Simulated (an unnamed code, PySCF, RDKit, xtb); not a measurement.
**CH2SSn−: from the formula to a structure**

Only the formula CH2SSn− is given (charge -1, odd number of electrons). Aim: find the structure of lowest free energy at 400 K, then its properties.

Plan: many cheap relaxations first (GFN2-xTB), then density-functional screening, relaxation at r2SCAN-D4/def2-SVPD, vibrations and a final energy. The numbers are computed, not measured.

3 further runs of the same task are left out: 3 set aside as unsound or not needed.

## 1. Possible bonding patterns

A program enumerates the bonding patterns with one Lewis structure each (two rings at most, one unusual centre or charged pair), with their diastereomers. O–O, O–halogen and N–halogen bonds and N–N–N chains are not drawn. That gives 19 candidates.

c014 [C]#[S][SnH2-]; c016 [CH2][S]#[Sn-]; c064 [CH]=[Sn-][SH]; c168 [C]#[SnH-][SH]; c222 [S-][CH]=[SnH]; c246 [C]1=[SH][SnH-]1; c274 [CH]=[SnH][S-]; c361 [C]#[SH]=[SnH-]; c380 [C-]#[Sn][SH2]; c567 [CH]=[SH]#[Sn-]; c597 [CH]=[S]=[SnH-]; c707 [CH]1=[Sn-][SH]1; c806 S[C]=[SnH-]; c809 [C-]1=[S][SnH2]1; c844 [S-][C]=[SnH2]; c880 [SH2][C]#[Sn-]; c985 [CH]1[S][SnH-]1; c992 [CH2]=[Sn][S-]; c994 [CH2]1[S]=[Sn-]1.

Candidates are built by distance geometry, with a force field where one applies, in up to four conformers (letters a to d). 6 starts with atoms placed at random are added, to find patterns that the rules miss.

## 2. First filter: tight binding

All 25 starts are relaxed the same way. One of them, c361a (enumerated, embedded by distance geometry and UFF), in full:

start.xyz reads:

```xyz
5
c361a
C     -1.844247    -1.144018    -0.046661
S     -2.120803     0.144681    -0.168334
Sn    -1.247881     1.459807     1.089152
H     -2.756316     0.520868    -1.065556
H     -0.169498     0.915437     2.359615
```

The run is started by

```console
$ xtb start.xyz --gfn 2 --opt --chrg -1 --uhf 1
```

Log (excerpt; [...] marks lines left out):

```text
* xtb version 6.7.1
[...]
          :  # basis functions                  26          :
[...]
          :  # electrons                        17          :
[...]
          :  Hamiltonian                  GFN2-xTB          :
[...]
          :  net charge                         -1          :
          :  unpaired electrons                  1          :
[...]
   *** convergence criteria satisfied after 23 iterations ***
[...]
   *** GEOMETRY OPTIMIZATION CONVERGED AFTER 64 ITERATIONS ***
[...]
   *** convergence criteria satisfied after 3 iterations ***
[...]
         ::                     SUMMARY                     ::
         :::::::::::::::::::::::::::::::::::::::::::::::::::::
         :: total energy              -8.651681758862 Eh    ::
         :: gradient norm              0.000379489695 Eh/a0 ::
         :: HOMO-LUMO gap              0.202787300147 eV    ::
         ::.................................................::
         :: SCC energy                -8.689630903094 Eh    ::
         :: -> isotropic ES            0.097332891888 Eh    ::
         :: -> anisotropic ES          0.005489737936 Eh    ::
         :: -> anisotropic XC          0.002346868789 Eh    ::
         :: -> dispersion             -0.004701088789 Eh    ::
         :: repulsion energy           0.037949144232 Eh    ::
         :: add. restraining           0.000000000000 Eh    ::
         :: total charge              -1.000000000000 e     ::
         :::::::::::::::::::::::::::::::::::::::::::::::::::::
[...]
         9        0.9806           -0.1196889              -3.2569 (HOMO)
        10        0.0194           -0.1122366              -3.0541 (LUMO)
[...]
     #   Z          covCN         q      C6AA      α(0)
     1   6 C        1.834    -0.106    34.098     9.434
     2  16 S        1.032    -0.426   157.920    21.254
     3  50 Sn       2.630     0.031   402.543    39.762
     4   1 H        0.855    -0.260    16.811     6.424
     5   1 H        0.861    -0.239    14.360     5.936
[...]
     #   Z sym  total        # sym  WBO       # sym  WBO       # sym  WBO
 ---------------------------------------------------------------------------
     1   6 C    3.039 --     2 S    2.189     3 Sn   0.803
     2  16 S    2.244 --     1 C    2.189
     3  50 Sn   2.608 --     4 H    0.898     5 H    0.885     1 C    0.803
     4   1 H    0.932 --     3 Sn   0.898
     5   1 H    0.942 --     3 Sn   0.885
 ---------------------------------------------------------------------------
[...]
molecular dipole:
                 x           y           z       tot (Debye)
 q only:        3.419       0.186      -1.187
   full:        3.818      -0.333      -1.185      10.196
molecular quadrupole (traceless):
[...]
          | TOTAL ENERGY               -8.651681758862 Eh   |
          | GRADIENT NORM               0.000379489695 Eh/α |
          | HOMO-LUMO GAP               0.202787300147 eV   |
           -------------------------------------------------
[...]
```

## 3. The minima found

25 of the 25 relaxations converged; 9 ended on a minimum already found. 16 distinct structures remain:

```csv
label,start,SMILES after,spin,energy (kcal/mol),note
c994a,drawn,[CH2]1[S][Sn]1 ‡,doublet,0.0,
c992a,drawn,[CH2][Sn][S] ‡,doublet,4.9,
c222a,drawn,[S][CH][SnH] ‡,doublet,12.1,
c567a,drawn and random,[CH]1[S][SnH-]1,doublet,12.8,bonds changed
c985a,drawn and random,[CH]1[S][SnH-]1,doublet,13.4,
c361a,drawn and random,[S][C][SnH2] ‡,doublet,29.4,bonds changed
c016a,drawn,[CH2][S][Sn] ‡,doublet,35.8,
c597a,drawn,[CH][S][SnH] ‡,doublet,41.5,
c064a,drawn and random,[CH]=[Sn-][SH],doublet,46.1,
c014a,drawn,[C]#[S][SnH2-],doublet,47.8,
c274a,drawn,[CH]=[SnH][S-],doublet,49.1,
c880a,drawn,[H][H].[S][C][Sn] ‡,doublet,57.6,fell apart
c806a,drawn,S[C]=[SnH-],doublet,61.2,
c246a,drawn,[C]1[SH][SnH]1 ‡,doublet,75.4,
c168a,drawn,[C]#[SnH-][SH],doublet,86.4,
c380a,drawn,[C][SnH].[SH] ‡,doublet,113.3,fell apart
```

‡ marks the bonded skeleton alone, with all bonds drawn single: no Lewis structure was assigned that passes a check against the bond lengths.

GFN2-xTB has no spin polarisation, so it can't rank spin states and is rough for open shells.

## 4. Single points on the low minima

A choice of the minima (the low ones first, few conformers of a pattern, up to a cap) and the lowest that fell apart get a single point at r2SCAN-D4/def2-SVPD on the tight-binding geometry, and one at HF/STO-3G for comparison. The first, c994a:

input.yaml reads:

```yaml
crystal:
  periodic: [false, false, false]
  atoms:
    - {symbol: C, position_ang: [-1.925684, 0.483826, 0.656836]}
    - {symbol: S, position_ang: [-1.133856, 0.492456, -0.975880]}
    - {symbol: Sn, position_ang: [-0.039151, -0.676284, 0.951362]}
    - {symbol: H, position_ang: [-2.056571, 1.508646, 1.008499]}
    - {symbol: H, position_ang: [-2.908971, 0.015613, 0.587138]}
basis:
  gaussian:
    orbitals: def2-SVPD
magnetization:
  spin_polarized: true
  initial_magnetization: 1
scf:
  lower_state_search: "off"
total_charge: -1
hamiltonian:
  xc: r2scan
  dispersion: d4
```

The run is started by

```console
$ dft run input.yaml --threads 2 --pin off --max-ram 4350MiB --events-out events.jsonl --progress --plain --runs-dir runs
```

Log (excerpt; [...] marks lines left out):

```text
Warning: RAYON_NUM_THREADS=2 ignored (pool sized by the plan → 2); use --threads N
Functional definition: r2SCAN
  name "r2SCAN"
[...]
920 factors; their error is unknown
[...]
mean field -17734.22977919 eV, -651.7209236926 hartree, gradient 5.6e-6 eV, S^2 0.758230; 0 other end points of the search recorded, 0 dependent functions left out
reference -17734.22980313 eV, -651.7209245723 hartree; 24, 23 occupied and 71, 72 virtual orbitals, 920 factors
Total energy: -17734.26076418 eV, -651.7220623699 hartree
Checks for a lower state left out: stability, starts, cluster_reference, orbital_swaps, neighbouring_geometries, increment
```

Wall time 8.4 s (2 threads of AMD EPYC (Zen 3), shared host).

Relative energies in kcal/mol, each column from its lowest structure that stays in one piece:

```
label               SMILES     spin  GFN2-xTB  HF/STO-3G  r2SCAN-D4/def2-SVPD
c994a     [CH2]1[S][Sn]1 ‡  doublet       0.0        0.0                  0.0
c992a       [CH2][Sn][S] ‡  doublet       4.9        9.0                 12.3
c222a       [S][CH][SnH] ‡  doublet      12.1       29.0                 26.3
c985a      [CH]1[S][SnH-]1  doublet      13.4       28.3                 32.7
c567a      [CH]1[S][SnH-]1  doublet      12.8       29.6                 33.1
c880a  [H][H].[S][C][Sn] ‡  doublet      57.6       69.0                 51.0
c361a       [S][C][SnH2] ‡  doublet      29.4       44.4                 51.9
```

‡ marks the bonded skeleton alone, with all bonds drawn single: no Lewis structure was assigned that passes a check against the bond lengths.

## 5. Refinement at r2SCAN-D4/def2-SVPD

3 candidates are relaxed at r2SCAN-D4/def2-SVPD (chosen among the lowest in one piece). The first, c994a:

input.yaml, as its differences from that of step 4:

```diff
@@ -11,2 +11,3 @@
     orbitals: def2-SVPD
+total_charge: -1
 magnetization:
@@ -14,7 +15,6 @@
   initial_magnetization: 1
-scf:
-  lower_state_search: "off"
-total_charge: -1
 hamiltonian:
-  xc: r2scan
+  xc: {name: r2SCAN}
   dispersion: d4
+relax:
+  f_tol: 0.003
```

The run is started by

```console
$ dft run input.yaml --threads 2 --pin off --max-ram 4350MiB --events-out events.jsonl --progress --plain --runs-dir runs
```

Log:

```text
Warning: RAYON_NUM_THREADS=2 ignored (pool sized by the plan → 2); use --threads N
The last accepted step is kept in runs//last_step.txt (removed where the run ends without a failure and the disk answers)
[... 2 set-up lines as earlier in the session ...]
  parameter k0 = 0.174
  parameter k1 = 0.065
  parameter a1 = 4.9479
  exchange = r2scan_x(k0 = k0, k1 = k1, a1 = a1)
  correlation = r2scan_c
920 factors; their error is unknown
mean field evaluation 1: about -17732.7509 eV, gradient 1.6e1 eV
mean field evaluation 2: about -17729.5611 eV, gradient 2.8e1 eV
mean field evaluation 4: about -17734.2399 eV, gradient 1.3e0 eV
mean field evaluation 8: about -17734.2503 eV, gradient 5.6e-2 eV
mean field evaluation 16: about -17734.2298 eV, gradient 3.8e-4 eV
mean field -17734.22977919 eV, -651.7209236926 hartree, gradient 6.3e-5 eV, S^2 0.758231; 0 other end points of the search recorded, 0 dependent functions left out
the calculation of the forces begins
reference -17734.22980313 eV, -651.7209245723 hartree; 24, 23 occupied and 71, 72 virtual orbitals, 920 factors
relax step   1: F+E_penalty+E_count = -17734.26074024 eV  Δ(F+E_penalty+E_count) = +0.000e0 eV  max|allowed force component| = 8.631e-1 eV/Å  Δτ_max = 0.0000 Å  (35 SCF iters, accepted)
these checks for a lower state are left out or cut short: starts, cluster_reference, orbital_swaps, neighbouring_geometries, increment
920 factors; their error is unknown
mean field -17734.29061211 eV, -651.7231592611 hartree, gradient 2.0e-5 eV, S^2 0.758930; 0 other end points of the search recorded, 0 dependent functions left out
the calculation of the forces begins
reference -17734.29063604 eV, -651.7231601407 hartree; 24, 23 occupied and 71, 72 virtual orbitals, 920 factors
relax step   2: F+E_penalty+E_count = -17734.32163370 eV  Δ(F+E_penalty+E_count) = -6.089e-2 eV  max|allowed force component| = 2.031e-1 eV/Å  Δτ_max = 0.0625 Å  (39 SCF iters, accepted)
these checks for a lower state are left out or cut short: starts, cluster_reference, orbital_swaps, neighbouring_geometries, increment
920 factors; their error is unknown
mean field evaluation 32: about -17734.2922 eV, gradient 3.4e-5 eV
mean field -17734.29220520 eV, -651.7232178062 hartree, gradient 1.6e-5 eV, S^2 0.758847; 0 other end points of the search recorded, 0 dependent functions left out
the calculation of the forces begins
reference -17734.29222915 eV, -651.7232186862 hartree; 24, 23 occupied and 71, 72 virtual orbitals, 920 factors
relax step   3: F+E_penalty+E_count = -17734.32322125 eV  Δ(F+E_penalty+E_count) = -1.588e-3 eV  max|allowed force component| = 8.850e-2 eV/Å  Δτ_max = 0.0084 Å  (38 SCF iters, accepted)
[... 5 lines left out ...]
relax step   4: F+E_penalty+E_count = -17734.32344155 eV  Δ(F+E_penalty+E_count) = -2.203e-4 eV  max|allowed force component| = 6.156e-3 eV/Å  Δτ_max = 0.0032 Å  (38 SCF iters, accepted)
these checks for a lower state are left out or cut short: starts, cluster_reference, orbital_swaps, neighbouring_geometries, increment
920 factors; their error is unknown
mean field -17734.29243784 eV, -651.7232263556 hartree, gradient 7.7e-5 eV, S^2 0.758849; 0 other end points of the search recorded, 0 dependent functions left out
the calculation of the forces begins
reference -17734.29246180 eV, -651.7232272360 hartree; 24, 23 occupied and 71, 72 virtual orbitals, 920 factors
relax step   5: F+E_penalty+E_count = -17734.32344698 eV  Δ(F+E_penalty+E_count) = -5.426e-6 eV  max|allowed force component| = 5.533e-4 eV/Å  Δτ_max = 0.0006 Å  (27 SCF iters, accepted)
920 factors; their error is unknown
mean field evaluation 64: about -17734.2924 eV, gradient 4.0e-4 eV
mean field -17734.29243784 eV, -651.7232263556 hartree, gradient 7.7e-5 eV, S^2 0.758849; 1 other end points of the search recorded, 0 dependent functions left out
the calculation of the forces begins
reference -17734.29246180 eV, -651.7232272360 hartree; 24, 23 occupied and 71, 72 virtual orbitals, 920 factors
Total energy: -17734.32347094 eV, -651.7243668007 hartree
Atom 0 at    -1.946916     0.509949     0.607289 Å, force     0.000173    -0.000121     0.000097 eV/Å
Atom 1 at    -1.124637     0.502363    -1.029529 Å, force    -0.000032     0.000005     0.000055 eV/Å
Atom 2 at    -0.057174    -0.675420     0.984692 Å, force     0.000515    -0.000292    -0.000013 eV/Å
Atom 3 at    -2.028433     1.513187     1.049884 Å, force    -0.000128     0.000553     0.000026 eV/Å
Atom 4 at    -2.907073    -0.025822     0.615618 Å, force    -0.000528    -0.000145    -0.000166 eV/Å
Dipole moment:     0.073655    -0.179669     0.487715 e Å
```

It took 81 s on 2 threads of AMD EPYC (Zen 3), shared host.

Energy change by step (eV): 0.0000, -0.0609, -0.0625, -0.0627, -0.0627.

After the run. Bond lengths: C1–S2 1.832 Å, C1–Sn3 2.262 Å, S2–Sn3 2.566 Å, C1–H4 1.100 Å, C1–H5 1.100 Å. Angles: C1–S2–Sn3 59.1°, S2–C1–Sn3 76.8°, C1–Sn3–S2 44.0°, S2–C1–H4 113.4°, S2–C1–H5 113.4°, Sn3–C1–H4 118.2°, Sn3–C1–H5 118.2°, H4–C1–H5 112.1°.

## 6. Ranking at r2SCAN-D4/def2-SVPD

| label | spin | r2SCAN-D4/def2-SVPD (kcal/mol) | r2SCAN-D4/def2-SVPD, relaxed (kcal/mol) | time |
| --- | --- | --- | --- | --- |
| c994a | doublet | 0.0 | 0.0 | 81 s |
| c992a | doublet | 12.3 | 12.0 | 2.2 min |
| c222a | doublet | 26.3 | 27.3 | 2 min |

c994a: Bond lengths: C1–S2 1.832 Å, C1–Sn3 2.262 Å, S2–Sn3 2.566 Å, C1–H4 1.100 Å, C1–H5 1.100 Å. Angles: C1–S2–Sn3 59.1°, S2–C1–Sn3 76.8°, C1–Sn3–S2 44.0°, S2–C1–H4 113.4°, S2–C1–H5 113.4°, Sn3–C1–H4 118.2°, Sn3–C1–H5 118.2°, H4–C1–H5 112.1°.

c992a: Bond lengths: C1–Sn3 2.199 Å, S2–Sn3 2.366 Å, C1–H4 1.102 Å, C1–H5 1.105 Å. Angles: C1–Sn3–S2 98.4°, Sn3–C1–H4 121.3°, Sn3–C1–H5 125.4°, H4–C1–H5 113.3°.

c222a: Bond lengths: C1–S2 1.678 Å, C1–Sn3 2.169 Å, C1–H4 1.109 Å, Sn3–H5 1.796 Å. Angles: S2–C1–Sn3 133.5°, S2–C1–H4 114.2°, Sn3–C1–H4 112.3°, C1–Sn3–H5 95.0°.

## 7. Harmonic analysis of the finalists

The lowest few in one piece go on as finalists. Harmonic vibrations at r2SCAN-D4/def2-SVPD test each finalist and give the zero-point energy and the thermal terms. The first, c994a:

input.yaml reads:

```yaml
crystal:
  periodic: [false, false, false]
  atoms:
    - {symbol: C, position_ang: [-1.946916, 0.509949, 0.607289]}
    - {symbol: S, position_ang: [-1.124637, 0.502363, -1.029529]}
    - {symbol: Sn, position_ang: [-0.057174, -0.675420, 0.984692]}
    - {symbol: H, position_ang: [-2.028433, 1.513187, 1.049884]}
    - {symbol: H, position_ang: [-2.907073, -0.025822, 0.615618]}
basis:
  gaussian: {orbitals: def2-SVPD}
total_charge: -1
magnetization: {spin_polarized: true, initial_magnetization: 1}
hamiltonian: {xc: {name: r2SCAN}, dispersion: d4}
scf: {lower_state_search: "off"}
phonons: {}
```

The run is started by

```console
$ dft run input.yaml --threads 2 --pin off --max-ram 4350MiB --events-out events.jsonl --progress --plain --runs-dir runs
```

Log (excerpt; [...] marks lines left out):

```text
Warning: RAYON_NUM_THREADS=2 ignored (pool sized by the plan → 2); use --threads N
[... 2 set-up lines as earlier in the session ...]
[...]
920 factors; their error is unknown
[...]
mean field -17734.29242638 eV, -651.7232259345 hartree, gradient 4.9e-6 eV, S^2 0.758849; 0 other end points of the search recorded, 0 dependent functions left out
[...]
reference -17734.29245037 eV, -651.7232268159 hartree; 24, 23 occupied and 71, 72 virtual orbitals, 920 factors
[...]
920 factors; their error is unknown
[...]
mean field -17734.29232407 eV, -651.7232221744 hartree, gradient 2.3e-6 eV, S^2 0.758833; 0 other end points of the search recorded, 0 dependent functions left out
[...]
reference -17734.29234805 eV, -651.7232230557 hartree; 24, 23 occupied and 71, 72 virtual orbitals, 920 factors
[...]
920 factors; their error is unknown
[...]
mean field -17734.29240456 eV, -651.7232251326 hartree, gradient 2.0e-6 eV, S^2 0.758847; 0 other end points of the search recorded, 0 dependent functions left out
[...]
reference -17734.29242855 eV, -651.7232260140 hartree; 24, 23 occupied and 71, 72 virtual orbitals, 920 factors
Total energy: -17734.32345950 eV, -651.7243663806 hartree
Atom 0 at    -1.946916     0.509949     0.607289 Å, force     0.000203    -0.000136     0.000072 eV/Å
Atom 1 at    -1.124637     0.502363    -1.029529 Å, force    -0.000016    -0.000031     0.000142 eV/Å
Atom 2 at    -0.057174    -0.675420     0.984692 Å, force     0.000461    -0.000243    -0.000072 eV/Å
Atom 3 at    -2.028433     1.513187     1.049884 Å, force    -0.000129     0.000547     0.000026 eV/Å
Atom 4 at    -2.907073    -0.025822     0.615618 Å, force    -0.000520    -0.000138    -0.000167 eV/Å
Dipole moment:     0.073651    -0.179668     0.487715 e Å
Vibrations: 268.17 406.59 630.02 684.12 897.29 968.63 1380.29 3034.90 3121.87 cm⁻¹, zero-point energy 0.706207 eV
Checks for a lower state left out: stability, starts, cluster_reference, orbital_swaps, neighbouring_geometries, increment
```

Run time: 2 min. Hardware: 2 threads of AMD EPYC (Zen 3), shared host.

## 8. Zero-point energy and free-energy terms

At 400 K and 1 atm, ideal gas, rigid rotor and harmonic oscillator:

```
label            SMILES     spin  point group  lowest mode (cm⁻¹)  zero-point (kcal/mol)  G − E (kcal/mol)
c994a  [CH2]1[S][Sn]1 ‡  doublet           Cs                 268                   16.3              -9.6
c992a    [CH2][Sn][S] ‡  doublet           Cs                 148                   13.8             -13.4
c222a    [S][CH][SnH] ‡  doublet           Cs                 185                   12.5             -14.1
```

‡ marks the bonded skeleton alone, with all bonds drawn single: no Lewis structure was assigned that passes a check against the bond lengths.

## 9. Last filter: a higher level

Single points at CCSD(T)/def2-SVPD + MP2/def2-TZVPPD - MP2/def2-SVPD on the refined geometries decide the order.

c994a, CCSD(T)/def2-SVPD:

input.yaml reads:

```yaml
crystal:
  periodic: [false, false, false]
  atoms:
    - symbol: C
      position_ang: [-1.946916, 0.509949, 0.607289]
    - symbol: S
      position_ang: [-1.124637, 0.502363, -1.029529]
    - symbol: Sn
      position_ang: [-0.057174, -0.675420, 0.984692]
    - symbol: H
      position_ang: [-2.028433, 1.513187, 1.049884]
    - symbol: H
      position_ang: [-2.907073, -0.025822, 0.615618]
basis:
  gaussian: {orbitals: def2-SVPD}
total_charge: -1
magnetization: {spin_polarized: true, initial_magnetization: 1}
correlation: {method: ccsd_t, frozen_orbitals: {C: 1, H: 0, S: 5, Sn: 4}}
scf: {omitted_lower_state_checks: [cluster_reference]}
```

The run is started by

```console
$ dft run input.yaml --threads 2 --pin off --max-ram 4350MiB --events-out events.jsonl --progress --plain --runs-dir runs
```

Log (excerpt; [...] marks lines left out):

```text
Warning: RAYON_NUM_THREADS=2 ignored (pool sized by the plan → 2); use --threads N
Functional definition: HF
  name "HF"
[...]
1031 factors; integrals over basis functions are off by at most 1.1e-3 eV
[...]
mean field -17681.45211060 eV, -649.7813801459 hartree, gradient 2.6e-6 eV, S^2 0.781214; 5 other end points of the search recorded, 0 dependent functions left out
10 core orbitals not correlated: weight in the atoms' cores, before any rotation towards them, 1.000 or more for the frozen orbitals, at most 0.000 for the correlated occupied ones
reference -17681.45211060 eV, -649.7813801459 hartree; 14, 13 occupied and 71, 72 virtual orbitals, 1031 factors
second order -10.62110286 eV of doubles, -0.00000000 eV of singles
cycle   1  -10.98872879 eV  change   -3.7e-1 eV  update   1.0e-1
[...]
cycle  12  -11.43010222 eV  change   -5.2e-6 eV  update   1.1e-5
perturbative correction -0.53583161 eV, -0.0196914484 hartree
Total energy: -17693.41804443 eV, -650.2211201033 hartree
Checks for a lower state left out: cluster_reference
```

It took 59 s on 2 threads of AMD EPYC (Zen 3), shared host; peak memory 0.61 GiB.

## 10. c994a at MP2/def2-TZVPPD

input.yaml reads:

```yaml
crystal:
  periodic: [false, false, false]
  atoms:
    - {symbol: C, position_ang: [-1.946916, 0.509949, 0.607289]}
    - {symbol: S, position_ang: [-1.124637, 0.502363, -1.029529]}
    - {symbol: Sn, position_ang: [-0.057174, -0.675420, 0.984692]}
    - {symbol: H, position_ang: [-2.028433, 1.513187, 1.049884]}
    - {symbol: H, position_ang: [-2.907073, -0.025822, 0.615618]}
basis:
  gaussian: {orbitals: def2-TZVPPD.json}
total_charge: -1
magnetization: {spin_polarized: true, initial_magnetization: 1}
correlation: {method: mp2, frozen_orbitals: {C: 1, H: 0, S: 5, Sn: 4}}
```

The basis set def2-TZVPPD is read from a file made from the Basis Set Exchange's data (not shown).

The run is started by

```console
$ dft run input.yaml --threads 2 --pin off --max-ram 4350MiB --events-out events.jsonl --progress --plain --runs-dir runs
```

Log (excerpt; [...] marks lines left out):

```text
Warning: RAYON_NUM_THREADS=2 ignored (pool sized by the plan → 2); use --threads N
[... 2 set-up lines as earlier in the session ...]
[...]
1215 factors; integrals over basis functions are off by at most 7.9e-4 eV
[...]
mean field -17686.42457108 eV, -649.9641146981 hartree, gradient 3.3e-6 eV, S^2 0.782229; 5 other end points of the search recorded, 0 dependent functions left out
10 core orbitals not correlated: weight in the atoms' cores, before any rotation towards them, 1.000 or more for the frozen orbitals, at most 0.000 for the correlated occupied ones
reference -17686.42457108 eV, -649.9641146981 hartree; 14, 13 occupied and 154, 155 virtual orbitals, 1215 factors
second order -18.11947075 eV of doubles, -0.00000000 eV of singles
Total energy: -17704.54404184 eV, -650.6299929665 hartree
```

Run time: 35 s. Hardware: 2 threads of AMD EPYC (Zen 3), shared host; peak memory 0.48 GiB.

(Continued in part 2 of 2.)
